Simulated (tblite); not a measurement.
# C2H4FNSi (SMILES FC1=C[SiH2]N1) at IPEA1-xTB

Aim: the vertical ionisation energy of C2H4FNSi at IPEA1-xTB, from 2 runs. 

Program for the calculation: tblite 0.8.0.

28 further runs of the same task are left out: 28 set aside as unsound or not needed.

## 1. The molecule

C2H4FNSi has 9 atoms, charge 0, and is taken as a singlet. SMILES: `FC1=C[SiH2]N1`. The shape is that of a GFN2-xTB optimisation.

Bond lengths: F1–C2 1.335 Å, C2–C3 1.342 Å, C3–Si4 1.876 Å, C2–N5 1.373 Å, Si4–N5 1.786 Å, C3–H6 1.068 Å, Si4–H7 1.456 Å, Si4–H8 1.454 Å, N5–H9 1.005 Å. Some angles: F1–C2–C3 131.2°, F1–C2–N5 120.4°, C3–C2–N5 108.3°, C2–C3–Si4 87.4°, C3–Si4–N5 73.9°, C2–N5–Si4 90.2°, C2–C3–H6 129.3°, Si4–C3–H6 143.3°, C3–Si4–H7 117.2°, C3–Si4–H8 120.9°.

## 2. Energy and gradient at IPEA1-xTB

script.py

```python
import json
import numpy as np
from tblite.interface import Calculator

symbols = ["F", "C", "C", "Si", "N", "H", "H", "H", "H"]
numbers = np.array([9, 6, 6, 14, 7, 1, 1, 1, 1])
positions = np.array([  # bohr
    [0.702430, 2.551187, 3.651404],
    [0.497225, 1.070681, 1.619136],
    [2.251174, 0.168205, 0.024377],
    [-0.405441, -1.292270, -1.812134],
    [-1.815158, 0.141843, 0.897601],
    [4.259651, 0.363016, 0.088987],
    [-1.187504, -0.018519, -4.122456],
    [-0.867932, -3.998150, -1.714983],
    [-3.434464, 1.014008, 1.368067],
])

tb = Calculator("IPEA1-xTB", numbers, positions, charge=0, uhf=0)
tb.set("verbosity", 0)
tb.set("accuracy", 0.1)
tb.add("spin-polarization", 1.0)
result = tb.singlepoint()

print(f"E(total): {result.get('energy') * 27.211386:.8f} eV")
eps = np.atleast_2d(result.get("orbital-energies")) * 27.211386
occ = np.atleast_2d(result.get("orbital-occupations"))
filled = occ.sum(axis=0) if eps.shape[0] == 1 else occ[0]
homo = np.nonzero(filled > 0.5)[0].max()
print(f"HOMO {eps[0, homo]:.4f} eV")
if homo + 1 < eps.shape[1]:
    print(f"LUMO {eps[0, homo + 1]:.4f} eV, gap {eps[0, homo + 1] - eps[0, homo]:.4f} eV")
mu = result.get("dipole") * 2.541746
print(f"|mu|: {np.linalg.norm(mu):.4f} D, components " + " ".join(f"{c:.4f}" for c in mu))
q = result.get("charges")
g = result.get("gradient")
print("atom     charge      dE/dx        dE/dy        dE/dz   (Eh/bohr)")
for i, s in enumerate(symbols):
    print(f"{s:<2}{i + 1:<3} {q[i]:9.4f} {g[i, 0]:12.7f} {g[i, 1]:12.7f} {g[i, 2]:12.7f}")
print(f"gradient norm {np.linalg.norm(g):.6f} Eh/bohr")
out = {k: np.asarray(result.get(k)).tolist() for k in ("energy", "gradient", "charges", "dipole", "orbital-energies", "orbital-occupations")}
out.update(symbols=symbols, positions=(positions * 0.529177210903).tolist())
json.dump(out, open("results.json", "w"))
```

Command:

```
$ python script.py
```

Standard output:

```text
E(total): -494.60593453 eV
HOMO -10.4748 eV
LUMO -5.9898 eV, gap 4.4850 eV
|mu|: 1.8392 D, components -1.3058 -0.3038 -1.2591
atom     charge      dE/dx        dE/dy        dE/dz   (Eh/bohr)
F 1     -0.1541    0.0031280    0.0096519    0.0133701
C 2      0.1885   -0.0075762   -0.0130541   -0.0175010
C 3     -0.1114   -0.0156023    0.0162022    0.0246952
Si4      0.2241    0.0010863   -0.0044331   -0.0109483
N 5     -0.2784    0.0311344    0.0055955    0.0165773
H 6      0.0330   -0.0073602   -0.0060626   -0.0063679
H 7     -0.0420   -0.0050509    0.0105116   -0.0119231
H 8     -0.0422   -0.0036003   -0.0145574    0.0044978
H 9      0.1826    0.0038412   -0.0038540   -0.0124000
gradient norm 0.064698 Eh/bohr
```

It took 1.2 s on 1 thread of Intel Xeon at 2.50GHz (Skylake/Cascade Lake), shared host.

## 3. The doublet cation

job.py

```python
import json
import numpy as np
from ase import Atoms
from ase.units import Bohr
from tblite.ase import TBLite
from ase.units import kJ, mol as mol_
from ase.units import Debye

molecule = Atoms(["F", "C", "C", "Si", "N", "H", "H", "H", "H"], positions=Bohr * np.array([
    [0.702430, 2.551187, 3.651404],
    [0.497225, 1.070681, 1.619136],
    [2.251174, 0.168205, 0.024377],
    [-0.405441, -1.292270, -1.812134],
    [-1.815158, 0.141843, 0.897601],
    [4.259651, 0.363016, 0.088987],
    [-1.187504, -0.018519, -4.122456],
    [-0.867932, -3.998150, -1.714983],
    [-3.434464, 1.014008, 1.368067],
]))
start = molecule.get_positions()

molecule.calc = TBLite(
    method="IPEA1-xTB",
    charge=1,
    multiplicity=2,
    accuracy=0.1,
    spin_polarization=1.0,
)
print(f"Potential energy: {molecule.get_potential_energy() / (kJ / mol_):.6f} kJ/mol")
print(f"Dipole: {np.linalg.norm(molecule.get_dipole_moment()) / Debye:.4f} D")
print("Charges:", np.round(molecule.get_charges(), 4))
print("Forces (eV/angstrom):")
for a, F in zip(molecule, molecule.get_forces()):
    print(f"{a.symbol:<2} {F[0]:11.6f} {F[1]:11.6f} {F[2]:11.6f}")
json.dump(dict(energy=molecule.get_potential_energy(), forces=molecule.get_forces().tolist(), dipole=molecule.get_dipole_moment().tolist(), charges=molecule.get_charges().tolist(),
               symbols=molecule.get_chemical_symbols(), start=start.tolist(), final=molecule.positions.tolist()), open("results.json", "w"))
```

Command:

```
$ python job.py
```

Standard output:

```text
------------------------------------------------------------
  cycle        total energy    energy error   density error
------------------------------------------------------------
      1     -17.18851819471  -1.7395923E+01   4.2332560E-01
      2     -17.21706036178  -2.8542167E-02   2.7053564E-01
      3     -17.52595145547  -3.0889109E-01   1.9053714E-01
      4     -17.66102454486  -1.3507309E-01   6.0229185E-02
      5     -17.67847141072  -1.7446866E-02   2.7408056E-02
      6     -17.68677881565  -8.3074049E-03   8.3346278E-03
      7     -17.68678258389  -3.7682345E-06   4.2278040E-03
      8     -17.68689642185  -1.1383796E-04   2.8191571E-03
      9     -17.68691534734  -1.8925493E-05   1.2412195E-03
     10     -17.68691702528  -1.6779408E-06   1.7246683E-04
     11     -17.68691707918  -5.3896425E-08   7.6252658E-05
     12     -17.68691709548  -1.6299026E-08   1.9773438E-05
     13     -17.68691709888  -3.4048036E-09   4.5732144E-06
     14     -17.68691709892  -4.2025050E-11   1.1859205E-06
------------------------------------------------------------

 total:                                   0.128 sec
Potential energy: -46436.994454 kJ/mol
Dipole: 0.9016 D
Charges: [-0.0496  0.2547  0.0272  0.442  -0.1398  0.1367  0.031   0.0324  0.2655]
Forces (eV/angstrom):
F    -0.212059   -1.405496   -2.136995
C    -3.172862    1.521815    3.429142
C     2.489144   -1.432131   -1.867396
Si   -0.625883   -0.908702   -1.023723
N     1.005817    1.494909   -0.121141
H     0.424087    0.505163    0.352335
H     0.252329   -0.338446    0.485373
H     0.240147    0.543131   -0.118989
H    -0.400719    0.019758    1.001395
```

It took 0.95 s on 1 thread of Intel Xeon at 2.50GHz (Skylake/Cascade Lake), shared host.

## 4. What came out

At IPEA1-xTB:

```
                                          quantity         value
                    singlet C2H4FNSi: total energy  -18.17643 Eh
                   singlet C2H4FNSi: dipole moment        1.84 D
                     singlet C2H4FNSi: HOMO energy     -10.47 eV
                     singlet C2H4FNSi: LUMO energy      -5.99 eV
                   singlet C2H4FNSi: HOMO–LUMO gap       4.49 eV
        singlet C2H4FNSi: largest force on an atom    1.836 eV/Å
                      doublet cation: total energy  -17.68692 Eh
          doublet cation: largest force on an atom    4.913 eV/Å
vertical ionisation energy (to the doublet cation)     13.320 eV
```

What this shows: The vertical ionisation energy comes to 13.32 eV (1285 kJ/mol). The largest force (singlet C2H4FNSi) is 1.84 eV/Å: the shape isn't a stationary point for this species at this level. xTB total energies overstate such differences by several eV unless an empirical shift is taken off; none is applied here. Mulliken charges (singlet C2H4FNSi) run from -0.28 on N5 to +0.22 on Si4.
